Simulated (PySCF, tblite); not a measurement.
# C6H8Cl3NZn, a cluster of ions: infrared bands, NMR shifts, interaction energy, core binding energies and electronic excitations, part 3 of 4

tblite 0.8.0 and PySCF 2.14.0. Atoms count from 0, parts from 1.

### 7 Excited states and response: CAM-B3LYP/def2-SVP

The job: settings as JSON, then the geometry in Å.

```
{"job": {"kind": "uv", "xc": "CAM-B3LYP", "basis": "def2-SVP", "nstates": 6, "ntriplets": 2, "ip": false}, "charge": 0, "multiplicity": 1, "parts": [{"atoms": "0-14", "charge": 1, "multiplicity": 1}, {"atoms": "15-18", "charge": -1, "multiplicity": 1}]}
C      2.189048    -0.108414    -0.178124
N      0.752412    -0.061050    -0.110473
C      0.111282     1.101900     0.043320
C     -1.251822     1.148965     0.217386
C     -1.975372    -0.041456     0.246421
C     -1.294846    -1.234647     0.103199
C      0.083338    -1.216062    -0.044063
H      2.509513    -0.782339    -0.970669
H      2.602995     0.882482    -0.346522
H      2.541965    -0.500918     0.781769
H      0.707222     2.001959     0.026825
H     -1.742128     2.101005     0.337696
H     -3.045437    -0.027827     0.381694
H     -1.786641    -2.194109     0.143798
H      0.628697    -2.139037    -0.161679
Cl    -0.589010    -4.337783     0.968763
Zn     0.329307    -3.666833     2.908649
Cl     0.940304    -4.711128     4.715843
Cl     1.031223    -1.494653     2.512139
```

With the program's defaults for keys left out, this is: TDDFT CAM-B3LYP/def2-SVP, vertical, gas phase, core orbitals frozen in the response.

What it wrote:

```text
coarse grid: 82368 points
cycle   1  E = -3447.2940885553  dE =  1.243e+00  |g| = 7.111e-01  |ddm| = 4.773e+00
cycle   2  E = -3447.3012804226  dE = -7.192e-03  |g| = 7.953e-01  |ddm| = 1.860e+00
cycle   3  E = -3447.4216665220  dE = -1.204e-01  |g| = 1.084e-01  |ddm| = 7.655e-01
cycle   4  E = -3447.4238946376  dE = -2.228e-03  |g| = 3.772e-02  |ddm| = 1.460e-01
cycle   5  E = -3447.4242124129  dE = -3.178e-04  |g| = 1.683e-02  |ddm| = 5.531e-02
cycle   6  E = -3447.4242657234  dE = -5.331e-05  |g| = 2.412e-03  |ddm| = 1.526e-02
cycle   7  E = -3447.4242677108  dE = -1.987e-06  |g| = 7.349e-04  |ddm| = 4.301e-03
final grid: 169496 points
cycle   8  E = -3447.4243156770  dE = -3.305e-07  |g| = 5.259e-04  |ddm| = 2.390e-03
cycle   9  E = -3447.4243157342  dE = -5.723e-08  |g| = 4.722e-04  |ddm| = 1.059e-03
cycle  10  E = -3447.4243157861  dE = -5.189e-08  |g| = 7.173e-05  |ddm| = 4.452e-04
cycle  11  E = -3447.4243157911  dE = -4.978e-09  |g| = 5.666e-05  |ddm| = 2.085e-04
cycle  12  E = -3447.4243157930  dE = -1.905e-09  |g| = 1.777e-05  |ddm| = 1.547e-04
cycle  13  E = -3447.4243157931  dE = -1.155e-10  |g| = 4.031e-06  |ddm| = 3.295e-05
converged SCF energy = -3447.4243157931

Static polarisability (au): isotropic 113.499, principal 85.806 111.758 142.933

Singlet excitations
state   eV       nm        f      main configurations
  1   4.0290    307.7   0.07451   H-2->L 0.91
  2   4.3050    288.0   0.00390   H-3->L 0.37, H->L 0.26, H-4->L 0.16
  3   4.3735    283.5   0.01327   H-4->L 0.41, H-5->L 0.23, H-3->L 0.18
  4   4.6505    266.6   0.00234   H->L 0.48, H-3->L 0.34, H-7->L 0.08
  5   4.7403    261.6   0.00010   H-1->L 0.48, H-4->L 0.26, H-5->L 0.15
  6   5.0135    247.3   0.06166   H-2->L+1 0.88

Triplet excitations (Tamm-Dancoff, eV): 3.3987 4.0521

== part 1 alone, relaxed ==
coarse grid: 12544 points
cycle   1  E = -287.4928589116  dE =  1.709e+00  |g| = 3.911e-01  |ddm| = 4.202e+00
cycle   2  E = -287.4767764299  dE =  1.608e-02  |g| = 5.111e-01  |ddm| = 9.235e-01
cycle   3  E = -287.5376712711  dE = -6.089e-02  |g| = 4.242e-02  |ddm| = 4.411e-01
cycle   4  E = -287.5380416133  dE = -3.703e-04  |g| = 2.406e-02  |ddm| = 8.097e-02
cycle   5  E = -287.5381836647  dE = -1.421e-04  |g| = 3.023e-03  |ddm| = 2.425e-02
cycle   6  E = -287.5381857978  dE = -2.133e-06  |g| = 9.838e-04  |ddm| = 3.779e-03
final grid: 121216 points
cycle   7  E = -287.5936608482  dE = -3.459e-05  |g| = 3.823e-03  |ddm| = 2.391e-02
cycle   8  E = -287.5936622975  dE = -1.449e-06  |g| = 3.263e-03  |ddm| = 6.774e-03
cycle   9  E = -287.5936647730  dE = -2.475e-06  |g| = 6.122e-04  |ddm| = 2.893e-03
cycle  10  E = -287.5936648518  dE = -7.879e-08  |g| = 2.117e-04  |ddm| = 6.377e-04
cycle  11  E = -287.5936648617  dE = -9.960e-09  |g| = 4.882e-05  |ddm| = 2.095e-04
cycle  12  E = -287.5936648622  dE = -5.340e-10  |g| = 1.283e-05  |ddm| = 4.949e-05
converged SCF energy = -287.5936648622

Static polarisability (au): isotropic 61.357, principal 33.169 70.398 80.503

Singlet excitations
state   eV       nm        f      main configurations
  1   5.5641    222.8   0.07612   H->L 0.83, H-1->L+1 0.16
  2   6.3852    194.2   0.02913   H-1->L 0.66, H->L+1 0.33
  3   7.4934    165.5   0.64085   H->L+1 0.60, H-1->L 0.30
  4   7.5401    164.4   0.05043   H-2->L 0.90
  5   7.5785    163.6   0.00076   H-3->L 0.97
  6   7.6385    162.3   0.36305   H-1->L+1 0.82, H->L 0.15

Triplet excitations (Tamm-Dancoff, eV): 4.1851 4.3797

== part 2 alone, relaxed ==
coarse grid: 26392 points
cycle   1  E = -3159.6164896478  dE = -4.896e-01  |g| = 6.052e-01  |ddm| = 2.113e+00
cycle   2  E = -3159.6317628119  dE = -1.527e-02  |g| = 6.282e-01  |ddm| = 1.277e+00
cycle   3  E = -3159.6989419282  dE = -6.718e-02  |g| = 9.045e-02  |ddm| = 5.656e-01
cycle   4  E = -3159.7000767648  dE = -1.135e-03  |g| = 8.287e-03  |ddm| = 6.785e-02
cycle   5  E = -3159.7001095871  dE = -3.282e-05  |g| = 2.514e-03  |ddm| = 1.727e-02
cycle   6  E = -3159.7001118783  dE = -2.291e-06  |g| = 5.789e-04  |ddm| = 4.156e-03
final grid: 48280 points
cycle   7  E = -3159.7001018697  dE = -1.582e-07  |g| = 3.760e-04  |ddm| = 1.388e-03
cycle   8  E = -3159.7001018858  dE = -1.612e-08  |g| = 3.627e-04  |ddm| = 7.916e-04
cycle   9  E = -3159.7001019106  dE = -2.479e-08  |g| = 7.033e-05  |ddm| = 3.280e-04
cycle  10  E = -3159.7001019114  dE = -7.735e-10  |g| = 1.165e-05  |ddm| = 4.527e-05
converged SCF energy = -3159.7001019114

Static polarisability (au): isotropic 42.055, principal 25.871 50.127 50.166

Singlet excitations
state   eV       nm        f      main configurations
  1   6.3932    193.9   0.00004   H-2->L 0.96
  2   6.4834    191.2   0.09194   H->L 0.94
  3   6.4857    191.2   0.09250   H-1->L 0.94
  4   6.5156    190.3   0.00031   H-3->L 0.96
  5   6.5188    190.2   0.00023   H-4->L 0.96
  6   7.0387    176.1   0.06560   H-5->L 0.96

Triplet excitations (Tamm-Dancoff, eV): 6.0287 6.0293
```

It took 2.7 min on 1 thread of Intel Xeon at 2.70GHz, shared host; peak memory 1.4 GiB.

Frontier orbitals and where they lie:

```
orbital     eV                            atoms
 HOMO−3  -8.40  Cl15 64 %, Cl17 17 %, Cl18 11 %
 HOMO−2  -8.37   Cl18 69 %, Cl15 13 %, Cl17 6 %
 HOMO−1  -8.09              Cl17 90 %, Cl15 5 %
   HOMO  -7.91    Cl17 85 %, Cl18 7 %, Cl15 5 %
   LUMO  -1.73        C4 30 %, N1 20 %, C2 16 %
 LUMO+1  -0.76        C3 27 %, C6 22 %, C5 21 %
 LUMO+2   1.38      Zn16 37 %, H10 11 %, H8 6 %
```

With each of the 6 states as a Gaussian band of 0.4 eV half-width at 1/e, the curve within the window shown has maxima at 304 nm (ε 3,400), 248 nm (ε 2,600) L/(mol cm). Beyond the last state computed it falls off for lack of states. The curve at chosen wavelengths:

```json
{"nm": "233", "ε (L/mol/cm)": "1432"}
{"nm": "238", "ε (L/mol/cm)": "2023"}
{"nm": "243", "ε (L/mol/cm)": "2451"}
{"nm": "248", "ε (L/mol/cm)": "2604"}
{"nm": "253", "ε (L/mol/cm)": "2497"}
{"nm": "259", "ε (L/mol/cm)": "2186"}
{"nm": "264", "ε (L/mol/cm)": "1943"}
{"nm": "269", "ε (L/mol/cm)": "1830"}
{"nm": "274", "ε (L/mol/cm)": "1891"}
{"nm": "279", "ε (L/mol/cm)": "2112"}
{"nm": "284", "ε (L/mol/cm)": "2441"}
{"nm": "289", "ε (L/mol/cm)": "2804"}
{"nm": "294", "ε (L/mol/cm)": "3126"}
{"nm": "300", "ε (L/mol/cm)": "3372"}
{"nm": "305", "ε (L/mol/cm)": "3418"}
{"nm": "310", "ε (L/mol/cm)": "3312"}
{"nm": "315", "ε (L/mol/cm)": "3074"}
{"nm": "320", "ε (L/mol/cm)": "2740"}
{"nm": "325", "ε (L/mol/cm)": "2351"}
{"nm": "330", "ε (L/mol/cm)": "1949"}
{"nm": "335", "ε (L/mol/cm)": "1564"}
{"nm": "341", "ε (L/mol/cm)": "1155"}
{"nm": "346", "ε (L/mol/cm)": "872"}
{"nm": "351", "ε (L/mol/cm)": "642"}
{"nm": "356", "ε (L/mol/cm)": "463"}
{"nm": "361", "ε (L/mol/cm)": "327"}
```

Ground-state properties from the same run:

```
           property  computed
  dipole moment (D)     14.55
polarisability (Å³)     16.82
 HOMO–LUMO gap (eV)      6.18
      −ε(HOMO) (eV)      7.91
```

Against the parts alone, each relaxed by itself:

```csv
part,S1 alone (eV),f,α alone (Å³)
1,5.56,0.076,9.09
2,6.39,0.000,6.23
```

### 8 Counterpoise and decomposition: revPBE/cc-pVDZ

The job, as its differences from that of step 7:

```diff
@@ -1,2 +1,2 @@
-{"job": {"kind": "uv", "xc": "CAM-B3LYP", "basis": "def2-SVP", "nstates": 6, "ntriplets": 2, "ip": false}, "charge": 0, "multiplicity": 1, "parts": [{"atoms": "0-14", "charge": 1, "multiplicity": 1}, {"atoms": "15-18", "charge": -1, "multiplicity": 1}]}
+{"job": {"kind": "inter", "xc": "revPBE", "basis": "cc-pVDZ"}, "charge": 0, "multiplicity": 1, "parts": [{"atoms": "0-14", "charge": 1, "multiplicity": 1}, {"atoms": "15-18", "charge": -1, "multiplicity": 1}]}
 C      2.189048    -0.108414    -0.178124
```

Method: revPBE/cc-pVDZ interaction energy, counterpoise and uncorrected, gas phase.

What it wrote:

```text
part 1, own basis, geometry of the cluster
coarse grid: 12544 points
cycle   1  E = -287.8376357164  dE =  1.241e+00  |g| = 4.376e-01  |ddm| = 7.966e+00
cycle   2  E = -287.6000338444  dE =  2.376e-01  |g| = 1.042e+00  |ddm| = 2.101e+00
cycle   3  E = -287.8816835731  dE = -2.816e-01  |g| = 1.593e-01  |ddm| = 1.493e+00
cycle   4  E = -287.8881854530  dE = -6.502e-03  |g| = 5.340e-02  |ddm| = 3.402e-01
cycle   5  E = -287.8889203519  dE = -7.349e-04  |g| = 1.743e-02  |ddm| = 9.797e-02
cycle   6  E = -287.8889906251  dE = -7.027e-05  |g| = 4.917e-03  |ddm| = 3.149e-02
cycle   7  E = -287.8889967570  dE = -6.132e-06  |g| = 6.103e-04  |ddm| = 7.597e-03
final grid: 121216 points
cycle   8  E = -287.9024935588  dE = -5.206e-05  |g| = 1.305e-02  |ddm| = 1.112e-01
cycle   9  E = -287.9024580532  dE =  3.551e-05  |g| = 1.751e-02  |ddm| = 5.703e-02
cycle  10  E = -287.9025372044  dE = -7.915e-05  |g| = 3.806e-03  |ddm| = 3.157e-02
cycle  11  E = -287.9025405344  dE = -3.330e-06  |g| = 7.127e-04  |ddm| = 5.443e-03
cycle  12  E = -287.9025406404  dE = -1.060e-07  |g| = 3.356e-04  |ddm| = 1.415e-03
cycle  13  E = -287.9025406731  dE = -3.267e-08  |g| = 2.620e-05  |ddm| = 5.211e-04
cycle  14  E = -287.9025406732  dE = -7.731e-11  |g| = 1.911e-05  |ddm| = 6.060e-05
converged SCF energy = -287.9025406732

part 2, own basis, geometry of the cluster
coarse grid: 26392 points
cycle   1  E = -3159.7201951373  dE = -2.346e-01  |g| = 1.183e+00  |ddm| = 3.205e+00
cycle   2  E = -3159.0417228445  dE =  6.785e-01  |g| = 2.687e+00  |ddm| = 4.146e+00
cycle   3  E = -3159.9205465407  dE = -8.788e-01  |g| = 1.443e-01  |ddm| = 2.606e+00
cycle   4  E = -3159.9249002911  dE = -4.354e-03  |g| = 7.633e-02  |ddm| = 4.990e-01
cycle   5  E = -3159.9260335931  dE = -1.133e-03  |g| = 1.211e-02  |ddm| = 1.529e-01
cycle   6  E = -3159.9260788797  dE = -4.529e-05  |g| = 2.159e-03  |ddm| = 3.221e-02
cycle   7  E = -3159.9260796207  dE = -7.411e-07  |g| = 8.365e-04  |ddm| = 4.280e-03
final grid: 48280 points
cycle   8  E = -3159.9261811495  dE =  2.973e-07  |g| = 1.346e-03  |ddm| = 5.147e-03
cycle   9  E = -3159.9261801088  dE =  1.041e-06  |g| = 2.586e-03  |ddm| = 7.836e-03
cycle  10  E = -3159.9261816820  dE = -1.573e-06  |g| = 5.674e-04  |ddm| = 4.358e-03
cycle  11  E = -3159.9261817184  dE = -3.647e-08  |g| = 2.922e-05  |ddm| = 7.139e-04
cycle  12  E = -3159.9261817186  dE = -1.428e-10  |g| = 4.854e-06  |ddm| = 4.975e-05
converged SCF energy = -3159.9261817186

part 1, own basis, relaxed alone
coarse grid: 12544 points
cycle   1  E = -287.8391188379  dE =  1.224e+00  |g| = 4.388e-01  |ddm| = 7.956e+00
cycle   2  E = -287.5998723806  dE =  2.392e-01  |g| = 1.047e+00  |ddm| = 2.099e+00
cycle   3  E = -287.8834043518  dE = -2.835e-01  |g| = 1.583e-01  |ddm| = 1.494e+00
cycle   4  E = -287.8897905384  dE = -6.386e-03  |g| = 5.450e-02  |ddm| = 3.397e-01
cycle   5  E = -287.8905574925  dE = -7.670e-04  |g| = 1.771e-02  |ddm| = 9.953e-02
cycle   6  E = -287.8906301597  dE = -7.267e-05  |g| = 4.926e-03  |ddm| = 3.184e-02
cycle   7  E = -287.8906363133  dE = -6.154e-06  |g| = 6.338e-04  |ddm| = 7.649e-03
final grid: 121216 points
cycle   8  E = -287.9043174849  dE = -5.399e-05  |g| = 1.280e-02  |ddm| = 1.147e-01
cycle   9  E = -287.9042844316  dE =  3.305e-05  |g| = 1.704e-02  |ddm| = 5.602e-02
cycle  10  E = -287.9043600273  dE = -7.560e-05  |g| = 3.522e-03  |ddm| = 3.085e-02
cycle  11  E = -287.9043628185  dE = -2.791e-06  |g| = 7.247e-04  |ddm| = 5.059e-03
cycle  12  E = -287.9043629288  dE = -1.102e-07  |g| = 3.312e-04  |ddm| = 1.416e-03
cycle  13  E = -287.9043629608  dE = -3.200e-08  |g| = 2.499e-05  |ddm| = 5.153e-04
cycle  14  E = -287.9043629609  dE = -1.237e-10  |g| = 1.133e-05  |ddm| = 4.780e-05
converged SCF energy = -287.9043629609

part 2, own basis, relaxed alone
coarse grid: 26392 points
cycle   1  E = -3159.7286745204  dE = -2.480e-01  |g| = 1.174e+00  |ddm| = 3.199e+00
cycle   2  E = -3159.0801445687  dE =  6.485e-01  |g| = 2.654e+00  |ddm| = 4.074e+00
cycle   3  E = -3159.9256684723  dE = -8.455e-01  |g| = 1.430e-01  |ddm| = 2.537e+00
cycle   4  E = -3159.9302087777  dE = -4.540e-03  |g| = 7.195e-02  |ddm| = 4.837e-01
cycle   5  E = -3159.9311017907  dE = -8.930e-04  |g| = 1.043e-02  |ddm| = 1.328e-01
cycle   6  E = -3159.9311336600  dE = -3.187e-05  |g| = 1.806e-03  |ddm| = 2.599e-02
cycle   7  E = -3159.9311341116  dE = -4.516e-07  |g| = 1.593e-04  |ddm| = 1.750e-03
final grid: 48280 points
cycle   8  E = -3159.9311921848  dE = -1.339e-08  |g| = 4.416e-04  |ddm| = 1.449e-03
cycle   9  E = -3159.9311921010  dE =  8.382e-08  |g| = 1.111e-03  |ddm| = 1.098e-03
cycle  10  E = -3159.9311922023  dE = -1.012e-07  |g| = 2.549e-05  |ddm| = 7.633e-04
cycle  11  E = -3159.9311922024  dE = -1.314e-10  |g| = 5.618e-06  |ddm| = 4.705e-05
converged SCF energy = -3159.9311922024

cluster
final grid: 169496 points
cycle   1  E = -3447.9248946171  dE = -1.072e-02  |g| = 2.196e-01  |ddm| = 1.706e+00
cycle   2  E = -3447.8622965251  dE =  6.260e-02  |g| = 5.072e-01  |ddm| = 1.401e+00
cycle   3  E = -3447.9420414162  dE = -7.974e-02  |g| = 8.103e-02  |ddm| = 8.715e-01
cycle   4  E = -3447.9440115869  dE = -1.970e-03  |g| = 2.617e-02  |ddm| = 2.081e-01
cycle   5  E = -3447.9441769952  dE = -1.654e-04  |g| = 1.272e-02  |ddm| = 5.778e-02
cycle   6  E = -3447.9442116450  dE = -3.465e-05  |g| = 4.413e-03  |ddm| = 2.162e-02
cycle   7  E = -3447.9442162346  dE = -4.590e-06  |g| = 1.549e-03  |ddm| = 9.078e-03
cycle   8  E = -3447.9442169208  dE = -6.862e-07  |g| = 5.113e-04  |ddm| = 3.072e-03
cycle   9  E = -3447.9442169956  dE = -7.480e-08  |g| = 1.030e-04  |ddm| = 1.023e-03
cycle  10  E = -3447.9442169984  dE = -2.860e-09  |g| = 2.920e-05  |ddm| = 2.475e-04
cycle  11  E = -3447.9442169986  dE = -2.201e-10  |g| = 9.187e-06  |ddm| = 7.078e-05
converged SCF energy = -3447.9442169986

part 1 in the basis of the cluster
final grid: 169496 points
cycle   1  E = -287.9029765368  dE = -4.361e-04  |g| = 9.899e-04  |ddm| = 2.055e-01
cycle   2  E = -287.9029761151  dE =  4.217e-07  |g| = 1.624e-03  |ddm| = 4.779e-03
cycle   3  E = -287.9029768419  dE = -7.267e-07  |g| = 5.071e-04  |ddm| = 3.063e-03
cycle   4  E = -287.9029769072  dE = -6.533e-08  |g| = 1.692e-04  |ddm| = 9.605e-04
cycle   5  E = -287.9029769134  dE = -6.172e-09  |g| = 7.950e-05  |ddm| = 3.066e-04
cycle   6  E = -287.9029769148  dE = -1.359e-09  |g| = 2.521e-05  |ddm| = 1.255e-04
cycle   7  E = -287.9029769149  dE = -1.612e-10  |g| = 9.212e-06  |ddm| = 4.715e-05
converged SCF energy = -287.9029769149

part 2 in the basis of the cluster
final grid: 169496 points
cycle   1  E = -3159.9295936272  dE = -3.410e-03  |g| = 1.314e-02  |ddm| = 6.141e-01
cycle   2  E = -3159.9295871402  dE =  6.487e-06  |g| = 1.526e-02  |ddm| = 7.429e-02
cycle   3  E = -3159.9296498444  dE = -6.270e-05  |g| = 3.548e-03  |ddm| = 3.536e-02
cycle   4  E = -3159.9296514144  dE = -1.570e-06  |g| = 1.013e-03  |ddm| = 5.489e-03
cycle   5  E = -3159.9296514459  dE = -3.151e-08  |g| = 6.315e-04  |ddm| = 1.810e-03
cycle   6  E = -3159.9296515268  dE = -8.083e-08  |g| = 7.039e-05  |ddm| = 1.075e-03
cycle   7  E = -3159.9296515277  dE = -8.931e-10  |g| = 1.597e-05  |ddm| = 1.323e-04
converged SCF energy = -3159.9296515277

Interaction energy (kcal/mol)
  counterpoise      -70.023
  uncorrected       -72.473
  dispersion part     0.000
  deformation         4.288
  binding           -65.735

Decomposition of the uncorrected value (kcal/mol)
  electrostatic     -85.884
  Pauli              32.263
  orbital           -18.852
  dispersion          0.000

Charge of each part in the cluster: 0.882 -0.882
```

Wall time 3.6 min (1 thread of Intel Xeon at 2.70GHz, shared host); peak memory 0.96 GiB.

Counterpoise interaction energy: -70.02 kcal/mol.

[end of part 3 of 4]
